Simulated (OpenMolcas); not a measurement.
# Fe³⁺ among point charges: CASSCF and CASPT2 levels and susceptibility, part 2 of 2

Aim: the splitting of the states of Fe³⁺ in the field of 2 point charges, its lowest levels with spin-orbit coupling and its magnetic susceptibility.

OpenMolcas 26.06; ANO-RCC-VDZP, DKH2, active space 5 electrons in 5 orbitals (3d), orbitals: per spin and parity. Surroundings: 2 point charges of -3 e arranged as a linear pair (D∞h), 1.81 Å from the ion.

## 7. CASPT2: IPEA 0.25, imaginary shift 0.1 (closed shells correlated: 3s 3p)

Contents of a.inp:

```
>>> COPY JOB001 $Project.JobIph
&CASPT2
Multistate=1 1
Frozen=2 3
IPEA=0.25
Imaginary=0.1
MaxIter=60
WThr=0.0 0.3 0.05
PrWF=0.5
NoMix
>>> COPY JOB002 $Project.JobIph
&CASPT2
Multistate=24 1 2 3 4 5 6 7 8 9 10 11 12 13 14 15 16 17 18 19 20 21 22
23 24
NoMult
Frozen=2 3
IPEA=0.25
Imaginary=0.1
MaxIter=60
WThr=0.0 0.3 0.05
PrWF=0.5
NoMix
>>> COPY JOB003 $Project.JobIph
&CASPT2
Multistate=75 1 2 3 4 5 6 7 8 9 10 11 12 13 14 15 16 17 18 19 20 21 22
23 24 25 26 27 28 29 30 31 32 33 34 35 36 37 38 39 40 41 42 43 44 45 46
47 48 49 50 51 52 53 54 55 56 57 58 59 60 61 62 63 64 65 66 67 68 69 70
71 72 73 74 75
NoMult
Frozen=2 3
IPEA=0.25
Imaginary=0.1
MaxIter=60
WThr=0.0 0.3 0.05
PrWF=0.5
NoMix
```

What it wrote:

```text
Orbital specifications:
      -----------------------

      Symmetry species                           1   2
                                                ag  au
      Frozen orbitals                            2   3
      Inactive orbitals                          1   3
      Active orbitals                            5   0
      Secondary orbitals                         7  13
      Deleted orbitals                           0   0
      Number of basis functions                 15  19
Type of calculation                        SS-CASPT2
      Fock operator                              state-specific
      IPEA shift                                 0.25
      Real shift                                 0.00
      Imaginary shift                            0.10
      The input orbitals will be transformed to quasi-canonical
Reference energy:       -1274.7688547451
      E2 (Non-variational):      -0.2676193064
      Shift correction:          -0.0000995107
      E2 (Variational):          -0.2677188171
      Total energy:           -1275.0365735622
      Residual norm:              0.0000009929
      Reference weight:           0.95872
      Contributions to the CASPT2 correlation energy
      Active & Virtual Only:         -0.0542522234
      One Inactive Excited:          -0.1367972944
      Two Inactive Excited:          -0.0765697885
::    CASPT2 Root  1     Total energy:  -1275.03657356
Orbital specifications:
      -----------------------

      Symmetry species                           1   2
                                                ag  au
      Frozen orbitals                            2   3
      Inactive orbitals                          1   3
      Active orbitals                            5   0
      Secondary orbitals                         7  13
      Deleted orbitals                           0   0
      Number of basis functions                 15  19
Type of calculation                        SS-CASPT2
      Fock operator                              state-specific
      IPEA shift                                 0.25
      Real shift                                 0.00
      Imaginary shift                            0.10
      The input orbitals will be transformed to quasi-canonical
Reference energy:       -1274.6422035065
      E2 (Non-variational):      -0.2803853477
      Shift correction:          -0.0000919088
      E2 (Variational):          -0.2804772566
      Total energy:           -1274.9226807631
      Residual norm:              0.0000001592
      Reference weight:           0.95734
      Contributions to the CASPT2 correlation energy
      Active & Virtual Only:         -0.0605961832
      One Inactive Excited:          -0.1404289380
      Two Inactive Excited:          -0.0793602266
Reference energy:       -1274.6422035065
      E2 (Non-variational):      -0.2804316386
      Shift correction:          -0.0000919278
      E2 (Variational):          -0.2805235664
      Total energy:           -1274.9227270729
      Residual norm:              0.0000001592
      Reference weight:           0.95733
      Contributions to the CASPT2 correlation energy
      Active & Virtual Only:         -0.0605962823
      One Inactive Excited:          -0.1404751397
      Two Inactive Excited:          -0.0793602166
::    CASPT2 Root  1     Total energy:  -1274.92268076
::    CASPT2 Root  2     Total energy:  -1274.92272707
::    CASPT2 Root  3     Total energy:  -1274.91795969
::    CASPT2 Root  4     Total energy:  -1274.91795969
::    CASPT2 Root  5     Total energy:  -1274.91511451
::    CASPT2 Root  6     Total energy:  -1274.91511452
::    CASPT2 Root  7     Total energy:  -1274.88360736
::    CASPT2 Root  8     Total energy:  -1274.88360737
::    CASPT2 Root  9     Total energy:  -1274.88721556
::    CASPT2 Root 10     Total energy:  -1274.88721482
::    CASPT2 Root 11     Total energy:  -1274.87913614
::    CASPT2 Root 12     Total energy:  -1274.87234072
::    CASPT2 Root 13     Total energy:  -1274.86262018
::    CASPT2 Root 14     Total energy:  -1274.86262000
::    CASPT2 Root 15     Total energy:  -1274.85656010
::    CASPT2 Root 16     Total energy:  -1274.82255213
::    CASPT2 Root 17     Total energy:  -1274.82255213
::    CASPT2 Root 18     Total energy:  -1274.77979701
::    CASPT2 Root 19     Total energy:  -1274.74582482
::    CASPT2 Root 20     Total energy:  -1274.74582482
::    CASPT2 Root 21     Total energy:  -1274.74338358
::    CASPT2 Root 22     Total energy:  -1274.74338358
::    CASPT2 Root 23     Total energy:  -1274.71502399
::    CASPT2 Root 24     Total energy:  -1274.71502379
Orbital specifications:
      -----------------------

      Symmetry species                           1   2
                                                ag  au
      Frozen orbitals                            2   3
      Inactive orbitals                          1   3
      Active orbitals                            5   0
      Secondary orbitals                         7  13
      Deleted orbitals                           0   0
      Number of basis functions                 15  19
Type of calculation                        SS-CASPT2
      Fock operator                              state-specific
      IPEA shift                                 0.25
      Real shift                                 0.00
      Imaginary shift                            0.10
      The input orbitals will be transformed to quasi-canonical
Reference energy:       -1274.5580242316
      E2 (Non-variational):      -0.2838763590
      Shift correction:          -0.0001034099
      E2 (Variational):          -0.2839797689
      Total energy:           -1274.8420040004
      Residual norm:              0.0000002166
      Reference weight:           0.95583
      Contributions to the CASPT2 correlation energy
      Active & Virtual Only:         -0.0601014571
      One Inactive Excited:          -0.1482495781
      Two Inactive Excited:          -0.0755253239
Reference energy:       -1274.5580242316
      E2 (Non-variational):      -0.2838846820
      Shift correction:          -0.0001037098
      E2 (Variational):          -0.2839883918
      Total energy:           -1274.8420126234
      Residual norm:              0.0000002179
      Reference weight:           0.95582
      Contributions to the CASPT2 correlation energy
      Active & Virtual Only:         -0.0601142057
      One Inactive Excited:          -0.1482541900
      Two Inactive Excited:          -0.0755162862
::    CASPT2 Root  1     Total energy:  -1274.84200400
::    CASPT2 Root  2     Total energy:  -1274.84201262
::    CASPT2 Root  3     Total energy:  -1274.84621243
::    CASPT2 Root  4     Total energy:  -1274.84276754
::    CASPT2 Root  5     Total energy:  -1274.84276754
::    CASPT2 Root  6     Total energy:  -1274.83688536
::    CASPT2 Root  7     Total energy:  -1274.83688587
::    CASPT2 Root  8     Total energy:  -1274.83424362
::    CASPT2 Root  9     Total energy:  -1274.83416750
::    CASPT2 Root 10     Total energy:  -1274.81824776
::    CASPT2 Root 11     Total energy:  -1274.81824776
::    CASPT2 Root 12     Total energy:  -1274.83258854
::    CASPT2 Root 13     Total energy:  -1274.83257511
::    CASPT2 Root 14     Total energy:  -1274.83438749
::    CASPT2 Root 15     Total energy:  -1274.83438748
::    CASPT2 Root 16     Total energy:  -1274.83286839
::    CASPT2 Root 17     Total energy:  -1274.82863929
::    CASPT2 Root 18     Total energy:  -1274.82865181
::    CASPT2 Root 19     Total energy:  -1274.81368522
::    CASPT2 Root 20     Total energy:  -1274.81368522
::    CASPT2 Root 21     Total energy:  -1274.83014981
::    CASPT2 Root 22     Total energy:  -1274.81928394
::    CASPT2 Root 23     Total energy:  -1274.81922656
::    CASPT2 Root 24     Total energy:  -1274.80848338
::    CASPT2 Root 25     Total energy:  -1274.80848338
::    CASPT2 Root 26     Total energy:  -1274.79814531
::    CASPT2 Root 27     Total energy:  -1274.79814534
::    CASPT2 Root 28     Total energy:  -1274.79834709
::    CASPT2 Root 29     Total energy:  -1274.79826047
::    CASPT2 Root 30     Total energy:  -1274.79805527
```

This run: 13 s of run time, 1 thread, shared host.

SS-CASPT2: lowest energy less the reference's lowest, -0.2677 hartree; reference weights 0.939 to 0.959.

States without spin-orbit coupling:

```csv
state,degeneracy,E (cm-1),free-ion L (%)
6Sigma,1,0,S (100)
4Delta,2,24991,G (56)
4Phi,2,26033,G (82)
4Pi,2,26657,D (44)
4Gamma,2,32780,G (100)
4Pi,2,33572,G (81)
4Sigma,1,34554,G (99)
4Sigma,1,36045,P (100)
4Delta,2,38178,D (60)
4Sigma,1,39508,D (99)
2Sigma,1,41779,I (80)
2Pi,2,42536,I (72)
2Gamma,2,42702,I (52)
2Phi,2,43826,I (68)
2Pi,2,44375,F (42)
2Delta,2,44415,I (89)
2Sigma,1,44708,F (71)
2Delta,2,44771,H (31)
2Sigma,1,45305,D (56)
2Phi,2,45635,F (82)
4Pi,2,46972,P (49)
2Delta,2,47696,D (42)
2H,2,47917,I (87)
2I,2,48918,I (100)
```

With spin-orbit coupling:

```csv
E (cm-1),Degeneracy,2S+1,g
0,2,6,0.00 0.00 10.01
2,2,6,0.00 0.00 6.01
2,2,6,2.00 6.01 6.01
24580,2,4,0.00 0.00 9.95
24720,2,4,0.00 0.00 6.05
24980,2,4,0.00 0.00 2.05
25310,2,4,0.01 0.01 1.93
25870,2,4,0.00 0.00 12.00
26020,2,4,0.00 0.00 8.06
26070,2,4,0.00 0.00 6.48
26180,2,4,0.00 0.00 5.47
26230,2,4,0.00 0.00 0.16
26560,2,4,0.00 0.00 3.79
26940,2,4,0.07 0.19 0.19
27290,2,4,0.27 0.27 4.00
32760,2,4,0.00 0.00 2.00
32790,2,4,0.00 0.00 14.00
32790,2,4,0.00 0.00 6.00
32800,2,4,0.00 0.00 10.00
33420,2,4,0.00 0.00 8.00
33490,2,4,0.00 0.00 4.00
33590,2,4,0.04 1.09 1.09
33720,2,4,0.69 0.69 3.95
34550,2,4,2.00 3.60 3.60
```

Powder χT (cm³ K/mol): 4.27 at 2 K, 4.37 at 5 K, 4.38 at 10 K, 4.38 at 20 K, 4.38 at 50 K, 4.39 at 100 K, 4.39 at 150 K, 4.39 at 200 K, 4.39 at 250 K, 4.39 at 300 K.

## 8. The methods side by side

A. CASSCF
B. SS-CASPT2, IPEA 0.25, imaginary shift 0.1 (closed shells correlated: 3s 3p)

| method | ground state | first gap with spin-orbit (cm-1) | χT at 300 K |
| --- | --- | --- | --- |
| A | 6Sigma | 1.4 | 4.39 |
| B | 6Sigma | 1.5 | 4.39 |

## 9. What came out

This closing draws on all 2 parts.

| quantity | value |
| --- | --- |
| method | SS-CASPT2, IPEA 0.25, imaginary shift 0.1 (closed shells correlated: 3s 3p) |
| spin-free ground state | 6Sigma, 1-fold in its orbital part |
| lowest level | 2-fold, g = 0.00, 0.00, 10.01 |
| next level | 1.5 cm⁻¹ |
| χT at 300 K | 4.39 cm³ K/mol |
| effective moment at 300 K | 5.92 μB |

Cost by method:

| method | time of its own steps | time with the reference |
| --- | --- | --- |
| A. CASSCF | 57 s | 57 s |
| B. SS-CASPT2, IPEA 0.25, imaginary shift 0.1, +3s 3p | 13 s | 70 s |

Times are of one thread on a shared host.

**Reading.** The spin-free ground state (6Sigma) comes to 100 % from free-ion S terms and keeps the highest spin of the shell. χT at 300 K is 4.39, against 4.39 cm³ K/mol for the spin alone, as a half-filled shell (L = 0) has no orbital moment. An active space of the d shell alone favours high spin; real ions in strong fields can be low spin. CASPT2 does not keep the components of a term degenerate, and the means are used. The field of point charges can differ much from that of real complexes. With metal d orbitals alone active, the gaps between spin states are rough; where two lie within a few thousand cm-1, their order is open. This is an electrostatic model: the charges have no orbitals.

Cost: of two timed runs behind this, the shorter needed 13 s of wall time and the longer 57 s, on one thread (processor not recorded).
